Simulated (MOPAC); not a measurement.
**Si4H8O4 (cyclo-(H2SiO)4) at 4 levels**

Wanted: a comparison of 4 runs (PM3, MNDOD, PM6, PM7) of Si4H8O4 (cyclo-(H2SiO)4). 

The calculation is run with MOPAC 23.2.5.

6 further runs of the same task are left out: 2 that didn't finish, 4 set aside as unsound or not needed.

### 1 Starting point

Si4H8O4 has 16 atoms, charge 0, and is taken as a singlet. Geometry: relaxed at GFN2-xTB.

Bond lengths: Si1–O4 1.618 Å, O4–Si5 1.618 Å, Si5–O8 1.618 Å, O8–Si9 1.618 Å, Si9–O12 1.617 Å, O12–Si13 1.618 Å, Si1–O16 1.618 Å, Si13–O16 1.618 Å, Si1–H2 1.458 Å, Si1–H3 1.454 Å, Si5–H6 1.454 Å, Si5–H7 1.457 Å, Si9–H10 1.454 Å, Si9–H11 1.458 Å, Si13–H14 1.457 Å, Si13–H15 1.454 Å. Some angles: Si1–O4–Si5 148.5°, O4–Si1–O16 112.2°, O4–Si5–O8 112.2°, Si5–O8–Si9 148.6°, O8–Si9–O12 112.1°, Si9–O12–Si13 148.6°, O12–Si13–O16 112.1°, Si1–O16–Si13 148.6°, H2–Si1–O4 107.9°, H2–Si1–O16 107.9°.

### 2 Energy and gradient at PM3 (run 1)

The input, job.mop:

```
DISP BONDS GRADIENTS 1SCF PM3 AUX(PRECISION=6) T=10M THREADS=1
H8O4Si4 gradient

Si     0.418940 +1    -1.009520 +1     1.832780 +1
H      0.748950 +1    -2.344600 +1     1.350020 +1
H      0.463410 +1    -0.769310 +1     3.266320 +1
O     -1.101890 +1    -0.681160 +1     1.388920 +1
Si    -2.113690 +1    -0.037220 +1     0.303000 +1
H     -3.241690 +1    -0.952460 +1     0.234550 +1
H     -2.371570 +1     1.342760 +1     0.694420 +1
O     -1.481250 +1    -0.020540 +1    -1.186080 +1
Si    -0.165980 +1    -0.000430 +1    -2.127390 +1
H     -0.493510 +1     0.886860 +1    -3.231940 +1
H      0.184020 +1    -1.380930 +1    -2.437570 +1
O      1.101760 +1     0.679030 +1    -1.388140 +1
Si     1.860840 +1     1.048360 +1    -0.007950 +1
H      1.437770 +1     2.384270 +1     0.392800 +1
H      3.273520 +1     0.827200 +1    -0.272270 +1
O      1.480360 +1     0.027680 +1     1.188550 +1
```

The run is started by

```
$ mopac job.mop
```

job.out:

```text
MOPAC v23.2.5
PM3 CALCULATION RESULTS
[...]
           Empirical Formula: H8 O4 Si4  =    16 atoms
      MOLECULAR POINT GROUP   :   D2d
[...]
     SCF FIELD WAS ACHIEVED
[...]
                              SUM =       -360.43547 KCAL/MOL = FINAL HEAT OF FORMATION
          TOTAL ENERGY            =      -1595.94490 EV
          ELECTRONIC ENERGY       =      -6150.03230 EV
          CORE-CORE REPULSION     =       4554.08740 EV
          COSMO AREA              =        195.88 SQUARE ANGSTROMS
          COSMO VOLUME            =        218.06 CUBIC ANGSTROMS
          GRADIENT NORM           =         85.56268          =       21.39067 PER ATOM
          IONIZATION POTENTIAL    =          7.944585 EV
          HOMO LUMO ENERGIES (EV) =         -7.945  1.729
          NO. OF FILLED LEVELS    =         24
          MOLECULAR WEIGHT        =        184.4028         POINT GROUP:  D2d
[...]
                             CARTESIAN COORDINATES
   1   Si        0.418940000    -1.009520000     1.832780000
   2    H        0.748950000    -2.344600000     1.350020000
   3    H        0.463410000    -0.769310000     3.266320000
   4    O       -1.101890000    -0.681160000     1.388920000
   5   Si       -2.113690000    -0.037220000     0.303000000
   6    H       -3.241690000    -0.952460000     0.234550000
   7    H       -2.371570000     1.342760000     0.694420000
   8    O       -1.481250000    -0.020540000    -1.186080000
   9   Si       -0.165980000    -0.000430000    -2.127390000
  10    H       -0.493510000     0.886860000    -3.231940000
  11    H        0.184020000    -1.380930000    -2.437570000
  12    O        1.101760000     0.679030000    -1.388140000
  13   Si        1.860840000     1.048360000    -0.007950000
[...]
              NET ATOMIC CHARGES AND DIPOLE CONTRIBUTIONS
  ATOM NO.   TYPE          CHARGE      No. of ELECS.   s-Pop       p-Pop
    1         Si           0.950791        3.0492     0.88323     2.16598
    2          H          -0.161969        1.1620     1.16197
    3          H          -0.147613        1.1476     1.14761
    4          O          -0.641135        6.6411     1.70699     4.93415
    5         Si           0.950765        3.0492     0.88329     2.16595
    6          H          -0.147849        1.1478     1.14785
    7          H          -0.161687        1.1617     1.16169
    8          O          -0.641379        6.6414     1.70679     4.93459
    9         Si           0.951094        3.0489     0.88306     2.16584
   10          H          -0.147716        1.1477     1.14772
   11          H          -0.162054        1.1621     1.16205
   12          O          -0.641360        6.6414     1.70668     4.93468
[...]
 DIPOLE           X         Y         Z       TOTAL
 POINT-CHG.     0.003    -0.001    -0.003     0.004
 HYBRID         0.000     0.001    -0.001     0.002
 SUM            0.004     0.001    -0.003     0.005
[...]
 * JOB ENDED NORMALLY *
[...]
```

Run time: 0.04 s. Hardware: 1 thread of Arm Neoverse N1, shared host.

### 3 The energy at MNDOD (COSMO acetone) (run 2)

The input, mol.sdf:

```

     RDKit          3D

 16 16  0  0  0  0  0  0  0  0999 V2000
    0.4189   -1.0095    1.8328 Si  0  0  0  0  0  4  0  0  0  0  0  0
    0.7490   -2.3446    1.3500 H   0  0  0  0  0  0  0  0  0  0  0  0
    0.4634   -0.7693    3.2663 H   0  0  0  0  0  0  0  0  0  0  0  0
   -1.1019   -0.6812    1.3889 O   0  0  0  0  0  0  0  0  0  0  0  0
   -2.1137   -0.0372    0.3030 Si  0  0  0  0  0  4  0  0  0  0  0  0
   -3.2417   -0.9525    0.2346 H   0  0  0  0  0  0  0  0  0  0  0  0
   -2.3716    1.3428    0.6944 H   0  0  0  0  0  0  0  0  0  0  0  0
   -1.4812   -0.0205   -1.1861 O   0  0  0  0  0  0  0  0  0  0  0  0
   -0.1660   -0.0004   -2.1274 Si  0  0  0  0  0  4  0  0  0  0  0  0
   -0.4935    0.8869   -3.2319 H   0  0  0  0  0  0  0  0  0  0  0  0
    0.1840   -1.3809   -2.4376 H   0  0  0  0  0  0  0  0  0  0  0  0
    1.1018    0.6790   -1.3881 O   0  0  0  0  0  0  0  0  0  0  0  0
    1.8608    1.0484   -0.0080 Si  0  0  0  0  0  4  0  0  0  0  0  0
    1.4378    2.3843    0.3928 H   0  0  0  0  0  0  0  0  0  0  0  0
    3.2735    0.8272   -0.2723 H   0  0  0  0  0  0  0  0  0  0  0  0
    1.4804    0.0277    1.1885 O   0  0  0  0  0  0  0  0  0  0  0  0
  2  1  1  0
  3  1  1  0
  4  1  1  0
  5  4  1  0
  6  5  1  0
  7  5  1  0
  8  5  1  0
  9  8  1  0
 10  9  1  0
 11  9  1  0
 12  9  1  0
 13 12  1  0
 14 13  1  0
 15 13  1  0
 16 13  1  0
 16  1  1  0
M  END
$$$$
```

The input, h8o4si4.mop:

```
PL EPS=20.5 DISP 1SCF MNDOD AUX(PRECISION=6) T=10M THREADS=1


Si  0.41890 1 -1.00950 1  1.83280 1
H   0.74900 1 -2.34460 1  1.35000 1
H   0.46340 1 -0.76930 1  3.26630 1
O  -1.10190 1 -0.68120 1  1.38890 1
Si -2.11370 1 -0.03720 1  0.30300 1
H  -3.24170 1 -0.95250 1  0.23460 1
H  -2.37160 1  1.34280 1  0.69440 1
O  -1.48120 1 -0.02050 1 -1.18610 1
Si -0.16600 1 -0.00040 1 -2.12740 1
H  -0.49350 1  0.88690 1 -3.23190 1
H   0.18400 1 -1.38090 1 -2.43760 1
O   1.10180 1  0.67900 1 -1.38810 1
Si  1.86080 1  1.04840 1 -0.00800 1
H   1.43780 1  2.38430 1  0.39280 1
H   3.27350 1  0.82720 1 -0.27230 1
O   1.48040 1  0.02770 1  1.18850 1
```

The run is started by

```
$ obabel mol.sdf -omop -xk "PL EPS=20.5 DISP 1SCF MNDOD AUX(PRECISION=6) T=10M THREADS=1" -O h8o4si4.mop
$ mopac h8o4si4.mop
```

h8o4si4.out:

```text
MOPAC v23.2.5
MNDOD CALCULATION RESULTS
[...]
           Empirical Formula: H8 O4 Si4  =    16 atoms
      MOLECULAR POINT GROUP   :   D2d
[...]
     SCF FIELD WAS ACHIEVED
[...]
                              SUM =       -317.91010 KCAL/MOL = FINAL HEAT OF FORMATION
          VAN DER WAALS AREA      =        195.88 SQUARE ANGSTROMS
          TOTAL ENERGY            =      -1754.96292 EV
          ELECTRONIC ENERGY       =      -2547.05265 EV
          CORE-CORE REPULSION     =        792.08974 EV
          DIELECTRIC ENERGY       =         -0.28588 EV
          COSMO AREA              =        195.88 SQUARE ANGSTROMS
          COSMO VOLUME            =        218.07 CUBIC ANGSTROMS
          IONIZATION POTENTIAL    =         12.934501 EV
          HOMO LUMO ENERGIES (EV) =        -12.935  0.779
          NO. OF FILLED LEVELS    =         24
[...]
                             CARTESIAN COORDINATES
   1   Si        0.418900000    -1.009500000     1.832800000
   2    H        0.749000000    -2.344600000     1.350000000
   3    H        0.463400000    -0.769300000     3.266300000
   4    O       -1.101900000    -0.681200000     1.388900000
   5   Si       -2.113700000    -0.037200000     0.303000000
   6    H       -3.241700000    -0.952500000     0.234600000
   7    H       -2.371600000     1.342800000     0.694400000
   8    O       -1.481200000    -0.020500000    -1.186100000
   9   Si       -0.166000000    -0.000400000    -2.127400000
  10    H       -0.493500000     0.886900000    -3.231900000
  11    H        0.184000000    -1.380900000    -2.437600000
  12    O        1.101800000     0.679000000    -1.388100000
  13   Si        1.860800000     1.048400000    -0.008000000
[...]
              NET ATOMIC CHARGES AND DIPOLE CONTRIBUTIONS
  ATOM NO.   TYPE          CHARGE      No. of ELECS.   s-Pop       p-Pop       d-Pop
    1         Si           1.151651        2.8483     0.88302     1.48507     0.48025
    2          H          -0.296045        1.2960     1.29605
    3          H          -0.297301        1.2973     1.29730
    4          O          -0.558292        6.5583     1.68292     4.87537
    5         Si           1.154273        2.8457     0.88229     1.48328     0.48015
    6          H          -0.299520        1.2995     1.29952
    7          H          -0.295946        1.2959     1.29595
    8          O          -0.559503        6.5595     1.68293     4.87657
    9         Si           1.152269        2.8477     0.88278     1.48515     0.47981
   10          H          -0.296480        1.2965     1.29648
   11          H          -0.296939        1.2969     1.29694
   12          O          -0.558635        6.5586     1.68274     4.87589
[...]
 DIPOLE           X         Y         Z       TOTAL
 POINT-CHG.    -0.003     0.032     0.005     0.032
 HYBRID         0.003    -0.007     0.008     0.011
 SUM            0.000     0.025     0.013     0.028
[...]
 * JOB ENDED NORMALLY *
[...]
```

It took 0.06 s on 1 thread of Arm Neoverse N1, shared host.

### 4 Energy and forces at PM6 (run 3)

The input, calc.mop:

```
PM6 1SCF BONDS GRADIENTS DISP AUX(PRECISION=6) THREADS=1
cyclo-(H2SiO)4, PM6

Si     0.418940 1    -1.009520 1     1.832780 1
H      0.748950 1    -2.344600 1     1.350020 1
H      0.463410 1    -0.769310 1     3.266320 1
O     -1.101890 1    -0.681160 1     1.388920 1
Si    -2.113690 1    -0.037220 1     0.303000 1
H     -3.241690 1    -0.952460 1     0.234550 1
H     -2.371570 1     1.342760 1     0.694420 1
O     -1.481250 1    -0.020540 1    -1.186080 1
Si    -0.165980 1    -0.000430 1    -2.127390 1
H     -0.493510 1     0.886860 1    -3.231940 1
H      0.184020 1    -1.380930 1    -2.437570 1
O      1.101760 1     0.679030 1    -1.388140 1
Si     1.860840 1     1.048360 1    -0.007950 1
H      1.437770 1     2.384270 1     0.392800 1
H      3.273520 1     0.827200 1    -0.272270 1
O      1.480360 1     0.027680 1     1.188550 1
```

The run is started by

```
$ mopac calc.mop
```

calc.out:

```text
MOPAC v23.2.5
PM6 CALCULATION RESULTS
[...]
           Empirical Formula: H8 O4 Si4  =    16 atoms
      MOLECULAR POINT GROUP   :   D2d
[...]
     SCF FIELD WAS ACHIEVED
[...]
                              SUM =       -417.86210 KCAL/MOL = FINAL HEAT OF FORMATION
          TOTAL ENERGY            =      -1577.52451 EV
          ELECTRONIC ENERGY       =      -6069.81037 EV
          CORE-CORE REPULSION     =       4492.28587 EV
          COSMO AREA              =        195.88 SQUARE ANGSTROMS
          COSMO VOLUME            =        218.06 CUBIC ANGSTROMS
          GRADIENT NORM           =         99.20300          =       24.80075 PER ATOM
          IONIZATION POTENTIAL    =         10.849531 EV
          HOMO LUMO ENERGIES (EV) =        -10.850  0.061
          NO. OF FILLED LEVELS    =         24
          MOLECULAR WEIGHT        =        184.4028         POINT GROUP:  D2d
[...]
                             CARTESIAN COORDINATES
   1   Si        0.418940000    -1.009520000     1.832780000
   2    H        0.748950000    -2.344600000     1.350020000
   3    H        0.463410000    -0.769310000     3.266320000
   4    O       -1.101890000    -0.681160000     1.388920000
   5   Si       -2.113690000    -0.037220000     0.303000000
   6    H       -3.241690000    -0.952460000     0.234550000
   7    H       -2.371570000     1.342760000     0.694420000
   8    O       -1.481250000    -0.020540000    -1.186080000
   9   Si       -0.165980000    -0.000430000    -2.127390000
  10    H       -0.493510000     0.886860000    -3.231940000
  11    H        0.184020000    -1.380930000    -2.437570000
  12    O        1.101760000     0.679030000    -1.388140000
  13   Si        1.860840000     1.048360000    -0.007950000
[...]
              NET ATOMIC CHARGES AND DIPOLE CONTRIBUTIONS
  ATOM NO.   TYPE          CHARGE      No. of ELECS.   s-Pop       p-Pop       d-Pop
    1         Si           0.422137        3.5779     1.07815     1.37653     1.12318
    2          H           0.003627        0.9964     0.99637
    3          H           0.011212        0.9888     0.98879
    4          O          -0.436999        6.4370     1.60067     4.83633
    5         Si           0.422245        3.5778     1.07816     1.37651     1.12308
    6          H           0.011113        0.9889     0.98889
    7          H           0.003695        0.9963     0.99630
    8          O          -0.436788        6.4368     1.60050     4.83629
    9         Si           0.421407        3.5786     1.07798     1.37644     1.12417
   10          H           0.011099        0.9889     0.98890
   11          H           0.003603        0.9964     0.99640
   12          O          -0.436645        6.4366     1.60039     4.83626
[...]
 DIPOLE           X         Y         Z       TOTAL
 POINT-CHG.     0.006    -0.004    -0.000     0.007
 HYBRID        -0.000     0.005     0.001     0.005
 SUM            0.005     0.001     0.000     0.005
[...]
 * JOB ENDED NORMALLY *
[...]
```

It took 0.06 s on 1 thread of Arm Neoverse N1, shared host.

### 5 Energy and gradient at PM7 (run 4)

The input, job.mop:

```
PM7 1SCF DISP GRADIENTS BONDS AUX(PRECISION=9) THREADS=1
cyclo-(H2SiO)4, PM7

Si 0.418940 1 -1.009520 1 1.832780 1
H 0.748950 1 -2.344600 1 1.350020 1
H 0.463410 1 -0.769310 1 3.266320 1
O -1.101890 1 -0.681160 1 1.388920 1
Si -2.113690 1 -0.037220 1 0.303000 1
H -3.241690 1 -0.952460 1 0.234550 1
H -2.371570 1 1.342760 1 0.694420 1
O -1.481250 1 -0.020540 1 -1.186080 1
Si -0.165980 1 -0.000430 1 -2.127390 1
H -0.493510 1 0.886860 1 -3.231940 1
H 0.184020 1 -1.380930 1 -2.437570 1
O 1.101760 1 0.679030 1 -1.388140 1
Si 1.860840 1 1.048360 1 -0.007950 1
H 1.437770 1 2.384270 1 0.392800 1
H 3.273520 1 0.827200 1 -0.272270 1
O 1.480360 1 0.027680 1 1.188550 1
```

The run is started by

```
$ mopac job.mop
```

job.out:

```text
MOPAC v23.2.5
PM7 CALCULATION RESULTS
[...]
           Empirical Formula: H8 O4 Si4  =    16 atoms
      MOLECULAR POINT GROUP   :   D2d
[...]
     SCF FIELD WAS ACHIEVED
[...]
                              SUM =       -431.63111 KCAL/MOL = FINAL HEAT OF FORMATION
          TOTAL ENERGY            =      -1706.12772 EV
          ELECTRONIC ENERGY       =      -6643.62066 EV
          CORE-CORE REPULSION     =       4937.49294 EV
          COSMO AREA              =        195.88 SQUARE ANGSTROMS
          COSMO VOLUME            =        218.06 CUBIC ANGSTROMS
          GRADIENT NORM           =         55.36307          =       13.84077 PER ATOM
          IONIZATION POTENTIAL    =         10.783808 EV
          HOMO LUMO ENERGIES (EV) =        -10.784  0.262
          NO. OF FILLED LEVELS    =         24
          MOLECULAR WEIGHT        =        184.4028         POINT GROUP:  D2d
[...]
                             CARTESIAN COORDINATES
   1   Si        0.418940000    -1.009520000     1.832780000
   2    H        0.748950000    -2.344600000     1.350020000
   3    H        0.463410000    -0.769310000     3.266320000
   4    O       -1.101890000    -0.681160000     1.388920000
   5   Si       -2.113690000    -0.037220000     0.303000000
   6    H       -3.241690000    -0.952460000     0.234550000
   7    H       -2.371570000     1.342760000     0.694420000
   8    O       -1.481250000    -0.020540000    -1.186080000
   9   Si       -0.165980000    -0.000430000    -2.127390000
  10    H       -0.493510000     0.886860000    -3.231940000
  11    H        0.184020000    -1.380930000    -2.437570000
  12    O        1.101760000     0.679030000    -1.388140000
  13   Si        1.860840000     1.048360000    -0.007950000
[...]
              NET ATOMIC CHARGES AND DIPOLE CONTRIBUTIONS
  ATOM NO.   TYPE          CHARGE      No. of ELECS.   s-Pop       p-Pop       d-Pop
    1         Si           0.505262        3.4947     0.88302     2.31623     0.29549
    2          H           0.083640        0.9164     0.91636
    3          H           0.101845        0.8982     0.89815
    4          O          -0.690717        6.6907     1.62878     5.06194
    5         Si           0.505301        3.4947     0.88311     2.31615     0.29545
    6          H           0.101730        0.8983     0.89827
    7          H           0.083811        0.9162     0.91619
    8          O          -0.690797        6.6908     1.62850     5.06229
    9         Si           0.505107        3.4949     0.88287     2.31635     0.29567
   10          H           0.101715        0.8983     0.89828
   11          H           0.083585        0.9164     0.91641
   12          O          -0.690642        6.6906     1.62837     5.06228
[...]
 DIPOLE           X         Y         Z       TOTAL
 POINT-CHG.     0.005    -0.013    -0.007     0.016
 HYBRID        -0.001     0.009     0.003     0.009
 SUM            0.005    -0.004    -0.005     0.008
[...]
 * JOB ENDED NORMALLY *
[...]
```

Wall time 0.06 s (1 thread of Arm Neoverse N1, shared host).

### 6 All runs side by side

| run | level | task | keywords | heat of formation (kcal/mol) | dipole moment (D) | HOMO energy (eV) | LUMO energy (eV) | wall time |
| --- | --- | --- | --- | --- | --- | --- | --- | --- |
| 1 | PM3 | gradient | BONDS DISP | -360.44 | 0.00 | -7.95 | 1.73 | 0.04 s |
| 2 | MNDOD (COSMO acetone) | energy | DISP PL | -317.91 | 0.03 | -12.94 | 0.78 | 0.06 s |
| 3 | PM6 | gradient | BONDS DISP | -417.86 | 0.01 | -10.85 | 0.06 | 0.06 s |
| 4 | PM7 | gradient | BONDS DISP | -431.63 | 0.01 | -10.78 | 0.26 | 0.06 s |

### 7 Results

| quantity | value |
| --- | --- |
| run 4: total energy | -62.69904 Eh |
| run 4: dipole moment | 0.01 D |
| run 4: HOMO energy | -10.78 eV |
| run 4: LUMO energy | 0.26 eV |
| run 4: HOMO–LUMO gap | 11.05 eV |
| run 4: dispersion energy | -3.29 kJ/mol |
| run 4: heat of formation at this unrelaxed shape | -431.6 kcal/mol |
| run 4: largest force on an atom | 0.984 eV/Å |

In words: The HOMO–LUMO gap runs from 9.67 eV (PM3) to 13.71 eV (MNDOD). The two ends differ in method and solvent. All runs together took 0.22 s, the longest 0.06 s.
